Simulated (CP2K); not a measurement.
# CH4AlBO (SMILES C[B]1[O][AlH]1): PM3

Aim: the vertical electron affinity of CH4AlBO at PM3, from 2 runs. 

Program for the calculation: CP2K 2026.2.

3 further runs of the same task are left out: 1 that didn't finish, 2 set aside as unsound or not needed.

## 1. The system as given

CH4AlBO: 8 atoms, total charge 0, spin state singlet. SMILES: `C[B]1[O][AlH]1`. Geometry: a GFN2-xTB relaxation, a rough one for these elements and not checked as a minimum.

Bond lengths: C1–B2 1.566 Å, B2–O3 1.279 Å, B2–Al4 2.020 Å, O3–Al4 1.889 Å, C1–H5 1.088 Å, C1–H6 1.088 Å, C1–H7 1.088 Å, Al4–H8 1.552 Å. Some angles: C1–B2–O3 142.1°, C1–B2–Al4 152.5°, O3–B2–Al4 65.4°, B2–O3–Al4 76.6°, B2–Al4–O3 38.0°, B2–C1–H5 110.2°, B2–C1–H6 113.0°, B2–C1–H7 110.7°, B2–Al4–H8 130.3°, O3–Al4–H8 92.3°.

## 2. The energy at PM3

run.inp

```
&GLOBAL
 PROJECT run
 RUN_TYPE ENERGY
 PRINT_LEVEL MEDIUM
&END

&FORCE_EVAL
 METHOD Quickstep
 &DFT
  # Quickstep
  &QS
   METHOD PM3
   EPS_DEFAULT 1.0E-10
   &SE
    &COULOMB
     CUTOFF [angstrom] 50
     RC_RANGE [angstrom] 0
    &END
    &EXCHANGE
     CUTOFF [angstrom] 50
     RC_RANGE [angstrom] 0
    &END
   &END
  &END
  # isolated system
  &POISSON
   PERIODIC NONE
   POISSON_SOLVER ANALYTIC
  &END
  &SCF
   SCF_GUESS ATOMIC
   EPS_SCF 1.0E-06
   MAX_SCF 30
   &OT
    MINIMIZER DIIS
    PRECONDITIONER FULL_ALL
   &END
   &OUTER_SCF
    EPS_SCF 1.0E-06
    MAX_SCF 8
   &END
  &END
  &PRINT
   &MOMENTS
    PERIODIC F
    REFERENCE COM
    MAX_MOMENT 1
   &END
   &MO_CUBES
    NLUMO 3
    NHOMO -1
    WRITE_CUBE F
   &END
   &HIRSHFELD OFF
   &END
  &END
 &END
 # structure
 &SUBSYS
  &CELL
   ABC 12.1 15.3 12.3
   PERIODIC NONE
  &END
  &COORD
   C      5.988325     9.651120     6.083325
   B      6.260695     8.140650     6.396645
   O      7.088215     7.194790     6.159955
   Al     5.805975     6.384480     7.286155
   H      6.738645    10.275050     6.564705
   H      5.011785     9.986190     6.426095
   H      6.050535     9.840060     5.013845
   H      6.553615     5.024950     7.262105
  &END
 &END
&END
```

Run with:

```sh
$ OMP_NUM_THREADS=1 cp2k.psmp -i run.inp -o run.out
```

The log of the run:

```text
CP2K| version string:                                       CP2K version 2026.2
[...]
 GLOBAL| Method name                                                        CP2K
[...]
 GLOBAL| Run type                                                         ENERGY
[...]
                             - Atoms:                                          8
[...]
                             - Spherical basis functions:                     20
[...]
 Number of electrons:                                                         20
[...]
     1 OT DIIS     0.15E+00    0.0     0.33624866       -18.5052867820 -1.85E+01
[...]
    24 OT DIIS     0.15E+00    0.0     0.00000070       -21.3486414499 -8.97E-11
  *** SCF run converged in    24 steps ***
  Core-core repulsion energy [eV]:                            934.63126442116527
  Core Hamiltonian energy [eV]:                              -903.94324808195540
  Two-electron integral energy [eV]:                        -1223.22818729714709
  Electronic energy [eV]:                                   -1515.55734173052883
  Total energy [eV]:                                         -580.92607730936379
  Atomic reference energy [eV]:                               580.20216353833405
  Heat of formation [kcal/mol]:                               -16.69384946564997
[...]
 SE_DIPOLE| Moment [Debye]          1.48650913      -3.78109101       0.27333370
 SE_DIPOLE| Derivative [a.u.]       0.00000000       0.00000000       0.00000000
 *** WARNING in qs_scf_post_se.F:140 :: Printing of MO cube files not ***
 *** implemented for Semi-Empirical method.                           ***
 ENERGY| Total FORCE_EVAL ( QS ) energy [hartree]            -21.348641449905376
[...]
```

It took 1.2 s on 1 thread of Intel Xeon 6975P-C (Granite Rapids), shared host; peak memory 0.18 GiB.

## 3. The doublet anion at the same level

gas.inp

```
&GLOBAL
   PROJECT_NAME gas
   RUN_TYPE ENERGY
   PRINT_LEVEL MEDIUM
&END GLOBAL

&FORCE_EVAL
   METHOD QUICKSTEP
   &DFT
      CHARGE -1
      MULTIPLICITY 2
      LSD T
      &QS
         METHOD PM3
         EPS_DEFAULT 1.0E-10
         &SE
            &COULOMB
               CUTOFF [angstrom] 50
               RC_RANGE [angstrom] 0
            &END COULOMB
            &EXCHANGE
               CUTOFF [angstrom] 50
               RC_RANGE [angstrom] 0
            &END EXCHANGE
         &END SE
      &END QS
      &POISSON
         PERIODIC NONE
         POISSON_SOLVER ANALYTIC
      &END POISSON
      &SCF
         SCF_GUESS ATOMIC
         EPS_SCF 1.0E-06
         MAX_SCF 100
         ADDED_MOS 8
         &DIAGONALIZATION
            ALGORITHM STANDARD
         &END DIAGONALIZATION
         &MIXING
            METHOD DIRECT_P_MIXING
            ALPHA 0.4
         &END MIXING
      &END SCF
      &PRINT
         &MOMENTS
            PERIODIC F
            REFERENCE COM
            MAX_MOMENT 1
         &END MOMENTS
         &MO ON
            ENERGIES T
            OCCUPATION_NUMBERS T
            NDIGITS 6
            &EACH
               QS_SCF 0
            &END EACH
            ADD_LAST NUMERIC
         &END MO
         &HIRSHFELD OFF
         &END HIRSHFELD
      &END PRINT
   &END DFT
   &SUBSYS
      &CELL
         ABC 12.1 15.3 12.3
         PERIODIC NONE
      &END CELL
      &COORD
         C      5.988325     9.651120     6.083325
         B      6.260695     8.140650     6.396645
         O      7.088215     7.194790     6.159955
         Al     5.805975     6.384480     7.286155
         H      6.738645    10.275050     6.564705
         H      5.011785     9.986190     6.426095
         H      6.050535     9.840060     5.013845
         H      6.553615     5.024950     7.262105
      &END COORD
   &END SUBSYS
&END FORCE_EVAL
```

Run with:

```sh
$ OMP_NUM_THREADS=1 cp2k.psmp -i gas.inp -o gas.out
```

The log of the run:

```text
CP2K| version string:                                       CP2K version 2026.2
[...]
 GLOBAL| Method name                                                        CP2K
[...]
 GLOBAL| Run type                                                         ENERGY
[...]
                             - Atoms:                                          8
[...]
                             - Spherical basis functions:                     20
[...]
 Number of electrons:                                                         11
[...]
     1 P_Mix/Diag. 0.40E+00    0.0     0.42398157       -16.7917757019 -1.68E+01
[...]
    44 DIIS/Diag.  0.30E-06    0.0     0.00000033       -21.4628899733 -2.62E-12
  *** SCF run converged in    44 steps ***
  Core-core repulsion energy [eV]:                            934.63126442116527
  Core Hamiltonian energy [eV]:                              -922.73172016793490
  Two-electron integral energy [eV]:                        -1191.86896397485498
  Electronic energy [eV]:                                   -1518.66620215536227
  Total energy [eV]:                                         -584.03493773419711
  Atomic reference energy [eV]:                               580.20216353833405
  Heat of formation [kcal/mol]:                               -88.38587967536482
[...]
 SE_DIPOLE| Moment [Debye]         -0.17327498      -6.32533847       2.20776617
 SE_DIPOLE| Derivative [a.u.]       0.00000000       0.00000000       0.00000000
 ENERGY| Total FORCE_EVAL ( QS ) energy [hartree]            -21.462889973288885
[...]
```

It took 0.99 s on 1 thread of Intel Xeon 6975P-C (Granite Rapids), shared host; peak memory 0.18 GiB.

## 4. What came out

At PM3:

| quantity | value |
| --- | --- |
| singlet CH4AlBO: total energy | -21.34864 Eh |
| singlet CH4AlBO: dipole moment | 4.07 D |
| singlet CH4AlBO: heat of formation | -16.7 kcal/mol |
| doublet anion: total energy | -21.46289 Eh |
| doublet anion: HOMO energy (highest over α and β) | -3.31 eV |
| doublet anion: LUMO energy (lowest over α and β) | 3.19 eV |
| doublet anion: heat of formation | -88.4 kcal/mol |
| vertical electron affinity (to the doublet anion) | 3.109 eV |

In words: At fixed nuclei the extra electron is bound by 3.11 eV (72 kcal/mol). A minimal valence basis can't be trusted even for the sign of an electron affinity.
